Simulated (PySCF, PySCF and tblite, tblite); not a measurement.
# C₅H₁₁BO₃: telling isomers apart by computed NMR, part 4 of 4

PySCF and tblite. Atoms count from 0. Earlier steps stand in the parts before.

## Step 14: Shieldings, isomer B, conformer 2: PW91/6-31G*

What the job is given:

```
{"job": {"xc": "PW91", "basis": "6-31G*", "grid": 3, "kind": "nmr", "pop": false}, "charge": 0, "multiplicity": 1}
C      3.085172    -0.009540     0.022295
O      1.976361    -0.876667    -0.104069
C      0.741444    -0.232523    -0.053361
C     -0.334828    -1.287097    -0.316586
C     -1.731069    -0.732803    -0.013682
C     -2.209717     0.264209    -1.069505
O     -1.763239    -0.124961     1.267317
B     -0.641574     0.388079     1.806243
O      0.569104     0.383355     1.200615
H      3.099483     0.721501    -0.795065
H      3.061785     0.520006     0.977848
H      3.968255    -0.641831    -0.032310
H      0.711333     0.569143    -0.820309
H     -0.121933    -2.124429     0.350482
H     -0.265006    -1.631274    -1.346893
H     -2.443702    -1.568307     0.031992
H     -1.540629     1.119777    -1.115658
H     -2.250483    -0.213539    -2.044767
H     -3.202345     0.620859    -0.806706
H     -0.713560     0.887726     2.859082
```

Log:

```text
coarse grid: 16600 points
cycle   1  E = -447.4288078890  dE =  1.138e+00  |g| = 1.086e+00  |ddm| = 4.151e+00
cycle   2  E = -446.9041834590  dE =  5.246e-01  |g| = 1.958e+00  |ddm| = 2.949e+00
cycle   3  E = -447.6578647003  dE = -7.537e-01  |g| = 2.098e-01  |ddm| = 2.091e+00
cycle   4  E = -447.6663911829  dE = -8.526e-03  |g| = 8.254e-02  |ddm| = 2.343e-01
cycle   5  E = -447.6676212615  dE = -1.230e-03  |g| = 3.664e-02  |ddm| = 8.478e-02
cycle   6  E = -447.6678487785  dE = -2.275e-04  |g| = 1.304e-02  |ddm| = 3.557e-02
cycle   7  E = -447.6678836792  dE = -3.490e-05  |g| = 1.816e-03  |ddm| = 1.177e-02
cycle   8  E = -447.6678845087  dE = -8.295e-07  |g| = 5.081e-04  |ddm| = 2.533e-03
final grid: 234776 points
cycle   9  E = -447.5702235876  dE = -3.677e-05  |g| = 1.608e-02  |ddm| = 4.012e-02
cycle  10  E = -447.5701151242  dE =  1.085e-04  |g| = 2.833e-02  |ddm| = 3.450e-02
cycle  11  E = -447.5702792574  dE = -1.641e-04  |g| = 3.131e-03  |ddm| = 2.253e-02
cycle  12  E = -447.5702814077  dE = -2.150e-06  |g| = 6.113e-04  |ddm| = 3.626e-03
cycle  13  E = -447.5702814735  dE = -6.574e-08  |g| = 2.635e-04  |ddm| = 6.970e-04
cycle  14  E = -447.5702814866  dE = -1.315e-08  |g| = 4.781e-05  |ddm| = 2.307e-04
cycle  15  E = -447.5702814871  dE = -5.132e-10  |g| = 1.166e-05  |ddm| = 5.820e-05
converged SCF energy = -447.5702814871

GIAO shielding tensors (ppm)
atom      isotropic    diamagn.    paramagn.     s11        s22        s33       span
  0 C      137.687     245.285    -107.598    104.559    122.097    186.404     81.845
  1 O      262.171     389.523    -127.352    208.736    266.860    310.917    102.181
  2 C       98.017     244.941    -146.925     76.564     94.033    123.452     46.888
  3 C      152.906     251.612     -98.706    145.552    149.481    163.686     18.134
  4 C      124.245     239.626    -115.381     99.831    114.918    157.987     58.156
  5 C      167.062     251.016     -83.953    148.273    163.143    189.771     41.498
  6 O      190.366     388.292    -197.927     69.526    174.750    326.821    257.295
  7 B       89.148     201.713    -112.565     76.789     89.304    101.351     24.562
  8 O      170.689     390.678    -219.989     52.864    151.377    307.825    254.961
  9 H       29.123      29.231      -0.108     25.582     26.888     34.898      9.317
 10 H       28.082      28.816      -0.733     23.455     26.887     33.905     10.450
 11 H       28.698      28.541       0.157     24.902     26.695     34.497      9.595
 12 H       26.717      32.626      -5.909     24.117     27.024     29.010      4.893
 13 H       30.325      31.738      -1.413     26.415     30.279     34.280      7.865
 14 H       30.386      31.972      -1.586     26.976     30.174     34.007      7.032
 15 H       27.716      28.794      -1.078     25.393     25.975     31.781      6.388
 16 H       30.985      32.290      -1.305     27.148     31.579     34.228      7.079
 17 H       31.308      30.627       0.681     27.534     29.288     37.103      9.569
 18 H       30.690      29.579       1.111     27.075     28.617     36.377      9.302
 19 H       28.128      30.889      -2.761     24.948     27.273     32.163      7.215
```

Wall time 40 s (1 thread of Arm Neoverse V1, shared host); peak memory 0.7 GiB.

In short: HOMO -6.10 eV, LUMO 0.48 eV; dipole 2.32 D.

## Step 15: Single-point energy, isomer B, conformer 2: LC-wPBE/6-31+G*

The job, as its differences from that of step 14:

```diff
@@ -1,2 +1,2 @@
-{"job": {"xc": "PW91", "basis": "6-31G*", "grid": 3, "kind": "nmr", "pop": false}, "charge": 0, "multiplicity": 1}
+{"job": {"xc": "LC-wPBE", "basis": "6-31+G*", "kind": "sp"}, "charge": 0, "multiplicity": 1}
 C      3.085172    -0.009540     0.022295
```

Log:

```text
coarse grid: 16600 points
cycle   1  E = -447.4088374979  dE =  1.908e+00  |g| = 9.605e-01  |ddm| = 4.668e+00
cycle   2  E = -447.4328539551  dE = -2.402e-02  |g| = 9.753e-01  |ddm| = 2.134e+00
cycle   3  E = -447.5966382835  dE = -1.638e-01  |g| = 6.001e-02  |ddm| = 1.158e+00
cycle   4  E = -447.5976067798  dE = -9.685e-04  |g| = 3.033e-02  |ddm| = 2.010e-01
cycle   5  E = -447.5978140459  dE = -2.073e-04  |g| = 9.898e-03  |ddm| = 6.272e-02
cycle   6  E = -447.5978338890  dE = -1.984e-05  |g| = 3.301e-03  |ddm| = 1.893e-02
cycle   7  E = -447.5978354324  dE = -1.543e-06  |g| = 6.485e-04  |ddm| = 6.664e-03
final grid: 159968 points
cycle   8  E = -447.4954692252  dE = -6.046e-05  |g| = 5.773e-03  |ddm| = 6.829e-02
cycle   9  E = -447.4954729818  dE = -3.757e-06  |g| = 4.959e-03  |ddm| = 1.314e-02
cycle  10  E = -447.4954776868  dE = -4.705e-06  |g| = 6.479e-04  |ddm| = 5.427e-03
cycle  11  E = -447.4954777710  dE = -8.413e-08  |g| = 2.530e-04  |ddm| = 1.345e-03
cycle  12  E = -447.4954777874  dE = -1.645e-08  |g| = 5.456e-05  |ddm| = 6.183e-04
cycle  13  E = -447.4954777881  dE = -6.581e-10  |g| = 2.388e-05  |ddm| = 1.345e-04
converged SCF energy = -447.4954777881
```

It took 35 s on 1 thread of Arm Neoverse V1, shared host; peak memory 0.67 GiB.

In short: HOMO -10.80 eV, LUMO 1.60 eV; dipole 2.51 D.

## Step 16: The ensemble, isomer B: properties at PW91/6-31G*

What the job is given:

```
{"job": {"study": "conf", "smiles": "CO[C@H]1C[C@H](C)OBO1", "search": {"seed": 3792, "n_embed": 90, "ff_keep": 18, "window": 2.5, "nmax": 6, "temps": [250, 298.15, 350], "t_ref": 298.15, "order": 0.002}, "level": {"nmr": {"xc": "PW91", "basis": "6-31G*", "grid": 3}, "sp": {"xc": "LC-wPBE", "basis": "6-31+G*"}, "change": "PW91/6-31G*; energies LC-wPBE/6-31+G*; grid level 3"}, "kind": "conf"}, "charge": 0, "multiplicity": 1}
C      2.862463     0.516134    -0.793411
O      1.577986     0.708620    -0.239266
C      0.996348    -0.458659     0.265820
C     -0.321251    -0.066092     0.937507
C     -1.299956     0.404991    -0.141541
C     -2.690997     0.667057     0.425884
O     -1.408054    -0.565944    -1.172799
B     -0.392206    -1.402148    -1.430387
O      0.787738    -1.408466    -0.748488
H      3.183671     1.489809    -1.156337
H      3.561760     0.153807    -0.030555
H      2.831638    -0.199502    -1.619513
H      1.684272    -0.935466     0.991065
H     -0.136513     0.729381     1.656892
H     -0.726999    -0.941585     1.447452
H     -0.901562     1.324461    -0.593246
H     -3.090463    -0.242221     0.868492
H     -2.644393     1.443956     1.183870
H     -3.357346     0.983818    -0.371466
H     -0.521285    -2.191271    -2.281608
```

Log:

```text
conformer  sym    E(xTB)   E(DFT)   G(298.15 K)  weight  dipole/D
    1     C1      0.000    0.000    0.000   0.9541    2.386
    2     C1      1.368    1.811    1.798   0.0459    2.508

mean shielding (ppm) by class
class atoms           250 K   298.15 K      350 K
  0 C  0            136.939    136.954    136.973
  1 O  1            250.617    250.853    251.142
  2 C  2             96.967     96.988     97.015
  3 C  3            150.751    150.795    150.849
  4 C  4            128.102    128.023    127.927
  5 C  5            168.027    168.008    167.984
  6 O  6             183.25    183.395    183.573
  7 B  7             88.608     88.619     88.633
  8 O  8            178.481    178.322    178.127
  9 H  9,10,11       28.633     28.633     28.633
 10 H  12            27.038     27.031     27.023
 11 H  13            30.371      30.37     30.369
 12 H  14            30.714     30.707     30.699
 13 H  15            27.405     27.411     27.419
 14 H  16,17,18      31.166     31.163     31.159
 15 H  19            28.049      28.05     28.052
```

Wall time 2.5 min (1 thread of Arm Neoverse V1, shared host). This counts the runs that the step sums up.

Against the first level, at 298 K (shieldings, ppm; largest changes first):

```csv
atoms,B3LYP/6-31G*,PW91/6-31G*,change
O6,195.8,183.4,-12.4
O8,190.2,178.3,-11.9
O1,260.3,250.9,-9.5
C2,99.2,97.0,-2.2
C4,129.6,128.0,-1.6
B7,90.1,88.6,-1.5
C0,138.3,137.0,-1.4
C3,151.3,150.8,-0.5
H12,27.34,27.03,-0.30
H15,27.71,27.41,-0.30
```

Weights: from B3LYP/6-31G* energies 1: 95 %, 2: 5 %; from LC-wPBE/6-31+G* energies 1: 95 %, 2: 5 % (with a dispersion term where the level has one and the same thermal terms, so they don't follow from the SCF energies alone). Times: 57 s and 2.5 min.

## Step 17: Assigning the signals

What the job is given:

```
{"job": {"study": "set", "relation": "diastereomers", "members": [{"smiles": "[CH3:1][O:2][C@@H:3]1[CH2:4][C@H:5]([CH3:6])[O:7][BH:8][O:9]1"}, {"smiles": "[CH3:1][O:2][C@H:3]1[CH2:4][C@H:5]([CH3:6])[O:7][BH:8][O:9]1"}], "charge": 0, "search": {"seed": 3792, "n_embed": 90, "ff_keep": 18, "window": 2.5, "nmax": 6, "temps": [250, 298.15, 350], "t_ref": 298.15, "order": 0.002}, "level": {"nmr": {"xc": "B3LYP", "basis": "6-31G*"}}, "dp4": {"C": [2.0, 10], "H": [0.2, 10]}, "second_levels": [{"nmr": {"xc": "PW91", "basis": "6-31G*", "grid": 3}, "wide": true, "sp": {"xc": "LC-wPBE", "basis": "6-31+G*"}, "change": "PW91/6-31G*; energies LC-wPBE/6-31+G*; grid level 3"}], "kind": "set"}, "charge": 0, "multiplicity": 1}
C      3.210018    -0.344816    -0.460259
O      1.896419    -0.866125    -0.475574
C      0.949928    -0.037190     0.120279
C     -0.384822    -0.782272     0.128910
C     -1.503570     0.155538     0.585808
C     -2.876808    -0.491757     0.434680
O     -1.485758     1.358343    -0.167748
B     -0.341896     1.795552    -0.724965
O      0.854777     1.176863    -0.587808
H      3.832566    -1.085408    -0.956609
H      3.555180    -0.197802     0.570101
H      3.260073     0.606472    -0.995309
H      1.266346     0.211042     1.155804
H     -0.313325    -1.653646     0.777355
H     -0.577766    -1.112640    -0.893378
H     -1.342291     0.426983     1.641125
H     -2.936206    -1.389368     1.043830
H     -3.646668     0.207384     0.748919
H     -3.051032    -0.752381    -0.606002
H     -0.370313     2.785906    -1.342195
```

Log:

```text
isomer  G rel   conformers  SMILES
A     0.741      3   CO[C@@H]1C[C@H](C)OBO1
B     0.000      2   CO[C@H]1C[C@H](C)OBO1

signals of isomer B at the second level: probabilities [0.01036, 0.98964]
```

The 2 candidates (diastereomers), with energies and dipoles from their ensembles above, at 298 K; shieldings at B3LYP/6-31G*:

```csv
isomer,SMILES,conformers,ΔE,ΔG,μ rms (D)
A,CO[C@@H]1C[C@H](C)OBO1,3,1.09,0.74,2.24
B,CO[C@H]1C[C@H](C)OBO1,2,0.00,0.00,2.22
```

Energies in kcal/mol.

The signals of isomer B, computed at a second level (PW91/6-31G*), stand in for a spectrum. The test takes 5 C values, 6 H values (hydrogens on carbon alone). Each candidate's shieldings are matched to them by assigned atoms (like hydrogens of one group may swap) by a straight-line fit, or by a shift alone where signals are few or close (slope 1; a small slope inflates the errors), and the errors are weighed by Student-t tails (C: width 2.0 ppm, H: width 0.2 ppm).

```csv
candidate,C slope,C mean error,C largest,H slope,H mean error,H largest,P(C),P(H),P(all)
A,1.00,0.9,1.8,0.93,0.10,0.28,12.0,7.1,1.0
B,0.97,0.1,0.2,0.97,0.03,0.05,88.0,92.9,99.0
```

Errors in ppm, probabilities in per cent.

## Step 18: Summary of results

This closing draws on all 4 parts.

```
                                         quantity                                                value
                             conformers, isomer A  3; the first in weight is no. 1 (C1), 72 % at 298 K
                root-mean-square dipole, isomer A                                               2.24 D
averaged $^{13}$C shifts, isomer A (B3LYP/6-31G*)                     94.4, 65.5, 53.2, 40.4, 24.3 ppm
 averaged $^{1}$H shifts, isomer A (B3LYP/6-31G*)         5.35, 4.51, 4.12, 3.66, 2.01, 1.70, 1.30 ppm
                             conformers, isomer B  2; the first in weight is no. 1 (C1), 95 % at 298 K
                root-mean-square dipole, isomer B                                               2.22 D
averaged $^{13}$C shifts, isomer B (B3LYP/6-31G*)                     92.7, 62.3, 53.6, 40.6, 23.7 ppm
 averaged $^{1}$H shifts, isomer B (B3LYP/6-31G*)         5.17, 4.80, 4.17, 3.67, 1.89, 1.58, 1.19 ppm
                            lowest in free energy                                             isomer B
                       signals of B (PW91/6-31G*)                                     best fit B, 99 %
```

At 298 K conformer 1 holds 72 % of the ensemble for isomer A (75 % at 250 K, 70 % at 350 K). xTB puts no. 2 lowest, DFT no. 1. Among conformers of isomer A over 5 %, C3 differs by 5.3 ppm, while the average moves by 0.2 ppm from 250 to 350 K. Conformer 1 leads for isomer B with 95 % at 298 K, and its share goes from 97 % at 250 K to 92 % at 350 K. Among conformers of isomer B over 5 %, C4 differs by 3.5 ppm, while the average moves by 0.2 ppm from 250 to 350 K. Going from B3LYP/6-31G* to PW91/6-31G* moves O6 of isomer B most, by 12.4 ppm of raw shielding; the energies behind both averages, dispersion terms included where typed, rank the same conformer first. The test names the right isomer, B, with 99 %. The stand-in spectrum is computed, so it shares geometries and errors with the candidates; a measured one would test harder.
